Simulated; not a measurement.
# PPt: the cost of one run

Method: DFT PBE, scalar-relativistic, plane waves, PAW.

## Step 1: The starting structure

It takes space group P6/mmm (No. 191, hexagonal). The conventional cell has a = 5.450 Å, b = 5.450 Å, c = 4.397 Å, α = 90.00°, β = 90.00°, γ = 120.00°. Around P (site symmetry mmm) lie 6 Pt at 2.70 to 2.72 Å and 4 P at 2.72 Å. Pt (site symmetry 6/mmm) is surrounded by 6 P at 2.72 Å. Around Pt (site symmetry -6m2) lie 6 P at 2.70 Å.

Coordinates:

```xyz
6
Lattice="5.4496 0.0000 0.0000 -2.7248 4.7195 0.0000 0.0000 0.0000 4.3968" Properties=species:S:1:pos:R:3 pbc="T T T"
P     2.7248    0.0000    0.0000
P     1.3624    2.3597    0.0000
P    -1.3624    2.3597    0.0000
Pt    0.0000    0.0000    0.0000
Pt    0.0000    3.1463    2.1984
Pt    2.7248    1.5732    2.1984
```

This is candidate A: CoSn type (P6/mmm, No. 191).

(A quick probe on a coarse mesh, which set the mesh and smearing, is not shown.)

## Step 3: Rough relaxation on the coarse mesh (candidate A)

Contents of input.yaml:

```yaml
crystal:
  lattice:
    - [5.4495551332, 0.0, 0.0]
    - [-2.7247775666, 4.7194531847, 0.0]
    - [0.0, 0.0, 4.3968001643]
  atoms:
    - { symbol: P, position: [0.5, 0.0, 0.0] }
    - { symbol: P, position: [0.5, 0.5, 0.0] }
    - { symbol: P, position: [0.0, 0.5, 0.0] }
    - { symbol: Pt, position: [0.0, 0.0, 0.0] }
    - { symbol: Pt, position: [0.3333333333, 0.6666666667, 0.5] }
    - { symbol: Pt, position: [0.6666666667, 0.3333333333, 0.5] }
basis:
  ecutwfc: 420
kpoints:
  mp_grid: { grid: [6, 6, 4] }
hamiltonian:
  xc: pbe
scf:
  occupations: { method: gaussian, width: 0.1 }
  lower_state_search: "off"
output:
  forces: true
  stress: true
  eigenvalues: true
relax:
  adjacent_minimum: "off"
  f_tol: 0.04
  max_steps: 70
  cell: { stress_tol: 0.4 }
```

Run with:

```bash
$ dft run input.yaml --threads 1 --pin off --max-ram 2560MiB --backend cpu --events-out ev --progress --plain --runs-dir out
```

Q: Estimate wall time and peak memory on 1 thread of Arm Neoverse V1, shared host.

About 34 s, with a peak of 0.4 GiB.
